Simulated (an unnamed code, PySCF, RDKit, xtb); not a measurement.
# CH3B2FO: a search for the lowest isomer, part 2 of 2

Only the formula CH3B2FO is given. Aim: find the structure of lowest free energy at 298.15 K, then its properties.

xtb, the unnamed code and PySCF; isolated molecules. Earlier steps stand in the parts before.

## (13) Density, orbitals and dipole (PBE0/def2-TZVPD)

Contents of input.yaml:

```yaml
basis:
  gaussian:
    orbitals: def2-TZVPD
crystal:
  periodic: [false, false, false]
  atoms:
    - {symbol: C, position_ang: [-0.494877, 0.830181, 0.529630]}
    - {symbol: B, position_ang: [-1.122782, 0.548567, -0.883157]}
    - {symbol: B, position_ang: [-0.341733, -0.729931, 0.291460]}
    - {symbol: F, position_ang: [-1.929844, 1.161884, -1.725582]}
    - {symbol: O, position_ang: [-0.704675, -0.773800, -1.058329]}
    - {symbol: H, position_ang: [0.487868, 1.327083, 0.448952]}
    - {symbol: H, position_ang: [-1.054700, 1.267139, 1.366552]}
    - {symbol: H, position_ang: [-0.087158, -1.718093, 0.930112]}
total_charge: 0
hamiltonian:
  xc: pbe0
output: {forces: true, orbitals: {seedname: orbitals}}
```

Run with:

```
$ dft run input.yaml --threads 1 --pin off --max-ram 2610MiB --events-out events.jsonl --progress --plain --runs-dir runs
```

The program printed, cut to the lines that bear on the results:

```text
Warning: RAYON_NUM_THREADS=1 ignored (pool sized by the plan → 1); use --threads N
Functional definition: PBE0
  name "PBE0"
[...]
1038 factors; their error is unknown
[...]
mean field -7200.69112179 eV, -264.6205179220 hartree, gradient 2.4e-5 eV, S^2 0.000000; 0 other end points of the search recorded, 0 dependent functions left out
[...]
reference -7200.69116377 eV, -264.6205194649 hartree; 18, 18 occupied and 200, 200 virtual orbitals, 1038 factors
[...]
Atom 3 at    -1.929844     1.161884    -1.725582 Å, force     0.168560    -0.092883     0.160850 eV/Å
Atom 4 at    -0.704675    -0.773800    -1.058329 Å, force    -0.007907     0.210966     0.243003 eV/Å
Atom 5 at     0.487868     1.327083     0.448952 Å, force    -0.273671    -0.126726     0.025547 eV/Å
Atom 6 at    -1.054700     1.267139     1.366552 Å, force     0.158465    -0.161075    -0.283920 eV/Å
Atom 7 at    -0.087158    -1.718093     0.930112 Å, force    -0.053294     0.239082    -0.140840 eV/Å
Dipole moment:     0.155788     0.100526     0.313990 e Å
```

It took 7.8 s on 1 thread of Arm Neoverse V2, shared host.

## (14) Frequencies after a tight-binding relaxation (GFN2-xTB)

Contents of start.xyz:

```xyz
8
c715a
C     -0.494877     0.830181     0.529630
B     -1.122782     0.548567    -0.883157
B     -0.341733    -0.729931     0.291460
F     -1.929844     1.161884    -1.725582
O     -0.704675    -0.773800    -1.058329
H      0.487868     1.327083     0.448952
H     -1.054700     1.267139     1.366552
H     -0.087158    -1.718093     0.930112
```

Run with:

```
$ xtb start.xyz --gfn 2 --ohess tight
```

The program printed, cut to the lines that bear on the results:

```text
[...]
         ::                     SUMMARY                     ::
         :::::::::::::::::::::::::::::::::::::::::::::::::::::
         :: total energy             -15.014955761460 Eh    ::
         :: gradient norm              0.000417349697 Eh/a0 ::
         :: HOMO-LUMO gap              4.998748795525 eV    ::
         ::.................................................::
         :: SCC energy               -15.123173886170 Eh    ::
         :: -> isotropic ES            0.082830557209 Eh    ::
         :: -> anisotropic ES          0.001034863370 Eh    ::
         :: -> anisotropic XC         -0.002177481432 Eh    ::
         :: -> dispersion             -0.003094674976 Eh    ::
         :: repulsion energy           0.108218124710 Eh    ::
         :: add. restraining           0.000000000000 Eh    ::
         :: total charge               0.000000000000 e     ::
         :::::::::::::::::::::::::::::::::::::::::::::::::::::
[...]
          | TOTAL ENERGY              -15.014955761461 Eh   |
          | TOTAL ENTHALPY            -14.960483669359 Eh   |
          | TOTAL FREE ENERGY         -14.993971004098 Eh   |
          | GRADIENT NORM               0.000417351474 Eh/α |
[...]
```

## (15) Electronic excitations (TD-CAM-B3LYP/def2-SVPD)

An in-house driver calls PySCF's response routines at TD-CAM-B3LYP/def2-SVPD; it has no typed input.

The program printed:

```text
coarse grid: 7296 points
cycle   1  E = -264.3576363871  dE =  8.203e-01  |g| = 7.604e-01  |ddm| = 4.000e+00
cycle   2  E = -264.2907117355  dE =  6.692e-02  |g| = 1.018e+00  |ddm| = 1.706e+00
cycle   3  E = -264.4722863080  dE = -1.816e-01  |g| = 8.959e-02  |ddm| = 9.055e-01
cycle   4  E = -264.4737596038  dE = -1.473e-03  |g| = 4.013e-02  |ddm| = 1.348e-01
cycle   5  E = -264.4740693915  dE = -3.098e-04  |g| = 1.080e-02  |ddm| = 4.529e-02
cycle   6  E = -264.4740884015  dE = -1.901e-05  |g| = 2.761e-03  |ddm| = 1.134e-02
cycle   7  E = -264.4740900585  dE = -1.657e-06  |g| = 3.845e-04  |ddm| = 3.818e-03
final grid: 72552 points
cycle   8  E = -264.5191476973  dE = -3.471e-05  |g| = 3.284e-03  |ddm| = 4.768e-02
cycle   9  E = -264.5191481253  dE = -4.280e-07  |g| = 3.162e-03  |ddm| = 8.177e-03
cycle  10  E = -264.5191501754  dE = -2.050e-06  |g| = 4.717e-04  |ddm| = 3.323e-03
cycle  11  E = -264.5191502057  dE = -3.032e-08  |g| = 2.647e-04  |ddm| = 5.819e-04
cycle  12  E = -264.5191502201  dE = -1.438e-08  |g| = 1.609e-05  |ddm| = 2.902e-04
cycle  13  E = -264.5191502202  dE = -1.086e-10  |g| = 6.901e-06  |ddm| = 4.120e-05
converged SCF energy = -264.5191502202

Static polarisability (au): isotropic 38.808, principal 31.536 40.376 44.512

Singlet excitations
state   eV       nm        f      main configurations
  1   6.1385    202.0   0.00049   H->L 0.94
  2   7.3797    168.0   0.00053   H-1->L 0.89
  3   7.4740    165.9   0.01025   H->L+2 0.71, H->L+3 0.11, H->L+1 0.09
  4   8.0089    154.8   0.03688   H->L+1 0.80
  5   8.2283    150.7   0.00712   H-1->L+2 0.77, H-1->L+3 0.11
  6   8.6865    142.7   0.04792   H-2->L 0.80
  7   8.9190    139.0   0.03039   H-3->L 0.81
  8   8.9823    138.0   0.05177   H-1->L+1 0.54, H->L+3 0.28

Triplet excitations (Tamm-Dancoff, eV): 5.6731 6.8464 7.0765
```

The roots found:

```csv
excited state,energy (eV),strength
1,6.138,0.0005
2,7.380,0.0005
3,7.474,0.0103
4,8.009,0.0369
5,8.228,0.0071
6,8.687,0.0479
7,8.919,0.0304
8,8.982,0.0518
```

## (16) NMR shieldings (GIAO PBE0/pcSseg-1)

An in-house driver calls PySCF's response routines at GIAO PBE0/pcSseg-1; it has no typed input.

The program printed:

```text
coarse grid: 7296 points
cycle   1  E = -264.3473033714  dE =  7.184e-01  |g| = 7.413e-01  |ddm| = 2.526e+00
cycle   2  E = -264.2170291891  dE =  1.303e-01  |g| = 1.140e+00  |ddm| = 1.104e+00
cycle   3  E = -264.4449460829  dE = -2.279e-01  |g| = 1.371e-01  |ddm| = 7.220e-01
cycle   4  E = -264.4486566770  dE = -3.711e-03  |g| = 3.356e-02  |ddm| = 1.019e-01
cycle   5  E = -264.4488279719  dE = -1.713e-04  |g| = 1.187e-02  |ddm| = 2.252e-02
cycle   6  E = -264.4488525209  dE = -2.455e-05  |g| = 2.436e-03  |ddm| = 8.722e-03
cycle   7  E = -264.4488535961  dE = -1.075e-06  |g| = 4.558e-04  |ddm| = 1.767e-03
final grid: 72552 points
cycle   8  E = -264.4883130892  dE = -3.525e-05  |g| = 7.283e-03  |ddm| = 1.552e-02
cycle   9  E = -264.4882996404  dE =  1.345e-05  |g| = 1.118e-02  |ddm| = 1.053e-02
cycle  10  E = -264.4883233352  dE = -2.369e-05  |g| = 1.251e-03  |ddm| = 6.602e-03
cycle  11  E = -264.4883236464  dE = -3.112e-07  |g| = 1.406e-04  |ddm| = 9.091e-04
cycle  12  E = -264.4883236505  dE = -4.054e-09  |g| = 6.908e-05  |ddm| = 1.736e-04
cycle  13  E = -264.4883236515  dE = -1.007e-09  |g| = 1.605e-05  |ddm| = 6.575e-05
cycle  14  E = -264.4883236515  dE = -3.615e-11  |g| = 4.756e-06  |ddm| = 1.202e-05
converged SCF energy = -264.4883236515

GIAO shielding tensors (ppm)
atom      isotropic    diamagn.    paramagn.     s11        s22        s33       span
  0 C      176.776     258.868     -82.092    164.825    176.499    189.005     24.180
  1 B       66.068     197.534    -131.466     41.581     68.605     88.018     46.437
  2 B       41.751     194.820    -153.069    -19.458     37.911    106.800    126.259
  3 F      241.996     466.346    -224.350     84.085    279.502    362.401    278.315
  4 O      -17.484     394.326    -411.810   -329.585    -29.988    307.120    636.705
  5 H       30.663      31.325      -0.662     26.849     28.272     36.866     10.017
  6 H       30.652      30.086       0.565     26.883     27.803     37.270     10.386
  7 H       24.612      28.908      -4.296     22.749     24.829     26.257      3.508
```

Isotropic shieldings (absolute, not shifts):

```
atoms  shielding (ppm)
   C1            176.8
   B2             66.1
   B3             41.8
   F4            242.0
   O5            -17.5
   H6            30.66
   H7            30.65
   H8            24.61
```

## (17) The cation at the same geometry (PBE0/def2-TZVPD)

Contents of input.yaml:

```yaml
crystal:
  periodic: [false, false, false]
  atoms:
    - symbol: C
      position_ang: [-0.494877, 0.830181, 0.529630]
    - symbol: B
      position_ang: [-1.122782, 0.548567, -0.883157]
    - symbol: B
      position_ang: [-0.341733, -0.729931, 0.291460]
    - symbol: F
      position_ang: [-1.929844, 1.161884, -1.725582]
    - symbol: O
      position_ang: [-0.704675, -0.773800, -1.058329]
    - symbol: H
      position_ang: [0.487868, 1.327083, 0.448952]
    - symbol: H
      position_ang: [-1.054700, 1.267139, 1.366552]
    - symbol: H
      position_ang: [-0.087158, -1.718093, 0.930112]
basis:
  gaussian: {orbitals: def2-TZVPD}
total_charge: 1
magnetization: {spin_polarized: true, initial_magnetization: 1}
hamiltonian: {xc: {name: PBE0}}
```

Run with:

```
$ dft run input.yaml --threads 1 --pin off --max-ram 2610MiB --events-out events.jsonl --progress --plain --runs-dir runs
```

The program printed, cut to the lines that bear on the results:

```text
Warning: RAYON_NUM_THREADS=1 ignored (pool sized by the plan → 1); use --threads N
[... 2 set-up lines as earlier in the session ...]
[...]
1038 factors; their error is unknown
[...]
mean field -7189.55911803 eV, -264.2114243294 hartree, gradient 2.4e-5 eV, S^2 0.755879; 2 other end points of the search recorded, 0 dependent functions left out
reference -7189.55915560 eV, -264.2114257101 hartree; 18, 17 occupied and 200, 201 virtual orbitals, 1038 factors
Total energy: -7189.55915560 eV, -264.2114257101 hartree
```

Run time: 17 s. Hardware: 1 thread of Arm Neoverse V2, shared host; peak memory 0.53 GiB.

Difference from the parent: 11.13 eV.

## (18) The anion at the same geometry (PBE0/def2-TZVPD)

Contents of input.yaml:

```yaml
crystal:
  periodic: [false, false, false]
  atoms:
    - {symbol: C, position_ang: [-0.494877, 0.830181, 0.529630]}
    - {symbol: B, position_ang: [-1.122782, 0.548567, -0.883157]}
    - {symbol: B, position_ang: [-0.341733, -0.729931, 0.291460]}
    - {symbol: F, position_ang: [-1.929844, 1.161884, -1.725582]}
    - {symbol: O, position_ang: [-0.704675, -0.773800, -1.058329]}
    - {symbol: H, position_ang: [0.487868, 1.327083, 0.448952]}
    - {symbol: H, position_ang: [-1.054700, 1.267139, 1.366552]}
    - {symbol: H, position_ang: [-0.087158, -1.718093, 0.930112]}
basis:
  gaussian: {orbitals: def2-TZVPD}
total_charge: -1
magnetization: {spin_polarized: true, initial_magnetization: 1}
hamiltonian: {xc: pbe0}
scf: {lower_state_search: off}
```

Run with:

```
$ dft run input.yaml --threads 1 --pin off --max-ram 2610MiB --events-out events.jsonl --progress --plain --runs-dir runs
```

The program printed, cut to the lines that bear on the results:

```text
Warning: RAYON_NUM_THREADS=1 ignored (pool sized by the plan → 1); use --threads N
[... 2 set-up lines as earlier in the session ...]
[...]
1038 factors; their error is unknown
[...]
a density is far from that of the atoms, so the factors are made again for it
1489 factors; integrals over basis functions are off by at most 1.1e-3 eV
mean field -7199.97526641 eV, -264.5942107220 hartree, gradient 1.7e-6 eV, S^2 0.750526; 0 other end points of the search recorded, 0 dependent functions left out
reference -7199.97529661 eV, -264.5942118320 hartree; 19, 18 occupied and 199, 200 virtual orbitals, 1489 factors
Total energy: -7199.97529661 eV, -264.5942118320 hartree
Checks for a lower state left out: stability, starts, cluster_reference, orbital_swaps, neighbouring_geometries, increment
```

Run time: 21 s. Hardware: 1 thread of Arm Neoverse V2, shared host; peak memory 0.55 GiB.

Parent less the species with the added electron: -0.72 eV. The extra electron isn't bound at this geometry, so the number measures the basis, not the molecule.

## (19) The triplet at the same geometry (PBE0/def2-TZVPD)

Changes to input.yaml since step 18:

```diff
@@ -13,5 +13,3 @@
   gaussian: {orbitals: def2-TZVPD}
-total_charge: -1
-magnetization: {spin_polarized: true, initial_magnetization: 1}
+magnetization: {spin_polarized: true, initial_magnetization: 2}
 hamiltonian: {xc: pbe0}
-scf: {lower_state_search: off}
```

Run with:

```
$ dft run input.yaml --threads 1 --pin off --max-ram 2610MiB --events-out events.jsonl --progress --plain --runs-dir runs
```

The program printed, cut to the lines that bear on the results:

```text
Warning: RAYON_NUM_THREADS=1 ignored (pool sized by the plan → 1); use --threads N
[... 2 set-up lines as earlier in the session ...]
[...]
1038 factors; their error is unknown
[...]
mean field -7195.11682876 eV, -264.4156664315 hartree, gradient 4.9e-5 eV, S^2 2.005828; 2 other end points of the search recorded, 0 dependent functions left out
reference -7195.11687530 eV, -264.4156681418 hartree; 19, 17 occupied and 199, 201 virtual orbitals, 1038 factors
Total energy: -7195.11687530 eV, -264.4156681418 hartree
```

It took 17 s on 1 thread of Arm Neoverse V2, shared host; peak memory 0.53 GiB.

It lies 5.57 eV above the singlet.

## (20) Stability of the closed-shell solution (PBE0/def2-SVP)

Contents of job.py:

```python
# CH3B2FO
from pyscf import gto, dft

system = gto.M(
    atom='''
C       -0.494877       0.830181       0.529630
B       -1.122782       0.548567      -0.883157
B       -0.341733      -0.729931       0.291460
F       -1.929844       1.161884      -1.725582
O       -0.704675      -0.773800      -1.058329
H        0.487868       1.327083       0.448952
H       -1.054700       1.267139       1.366552
H       -0.087158      -1.718093       0.930112
''',
    verbose=3,
    basis='def2-svp',
    spin=0,
    max_memory=1860,
    charge=0,
)

mf = dft.RKS(system)
mf.xc = 'pbe0'
mf = mf.density_fit(auxbasis='def2-universal-jkfit')
mf.max_cycle = 100
mf.grids.level = 3
mf.kernel()
if not mf.converged:
    mf = mf.newton().run(mf.mo_coeff, mf.mo_occ)

e_tot = mf.e_tot
print('E(%s) = %.9f' % ('PBE0', e_tot))
mo_i, mo_e, stable_i, stable_e = mf.stability(internal=True, external=True, return_status=True)
print('stable: internal', stable_i, 'external', stable_e)
```

Run with:

```
$ OMP_NUM_THREADS=1 python job.py
```

The program printed:

```text
converged SCF energy = -264.316086603326
E(PBE0) = -264.316086603
<class 'pyscf.df.df_jk.DFRKS'> wavefunction is stable in the internal stability analysis
<class 'pyscf.df.df_jk.DFRKS'> wavefunction is stable in the real -> complex stability analysis
<class 'pyscf.df.df_jk.DFRKS'> wavefunction is stable in the RHF/RKS -> UHF/UKS stability analysis
stable: internal True external True
```

## (21) What came out

What follows sums up all 2 parts.

| quantity | value |
| --- | --- |
| lowest structure found | [F][B]12[CH2][BH]1[O]2 ‡, singlet, C1 |
| next finalist | O=BCBF, singlet, 5.6 kcal/mol higher in G |
| share at equilibrium, among the finalists | 100.0 % |
| funnel | 84 starts, 58 minima at GFN2-xTB, 7 screening runs, 4 relaxed, 3 ranked |
| harmonic wavenumbers, lowest and highest (r2SCAN-D4/def2-SVP) | 111 and 3166 cm⁻¹ |
| rotational constants, same geometry | 0.3765, 0.1686, 0.1207 cm⁻¹ |
| dipole moment (PBE0/def2-TZVPD) | 1.75 D |
| HOMO energy (PBE0/def2-TZVPD) | -8.74 eV |
| LUMO energy (PBE0/def2-TZVPD) | -0.81 eV |
| HOMO–LUMO gap (PBE0/def2-TZVPD) | 7.93 eV |
| lowest excitation (TD-CAM-B3LYP/def2-SVPD) | 6.14 eV (f = 0.000) |
| strongest of the states computed, same level | 8.98 eV (f = 0.052) |
| lowest triplet excitation, same level, Tamm-Dancoff | 5.67 eV |
| vertical ionisation energy | 11.13 eV |
| vertical electron affinity | -0.72 eV (unbound: the value depends on the basis) |
| vertical triplet less singlet | +5.57 eV |

**Reading.** The search ends on `[F][B]12[CH2][BH]1[O]2` ‡. The margin of 5.6 kcal/mol over the next finalist is beyond the usual error of the last level; it says nothing of structures that weren't ranked. HF/STO-3G, r2SCAN-D4/def2-SVP, r2SCAN-D4/def2-SVP, relaxed, HF/def2-SVP and MP2/def2-SVP already put its bonding pattern lowest among the structures in one piece; GFN2-xTB favours the singlet O=BCBF. Lowest found is not proven lowest: the search is finite, and each finalist counts with one conformer. Patterns outside the rules of the enumeration were met only by chance.

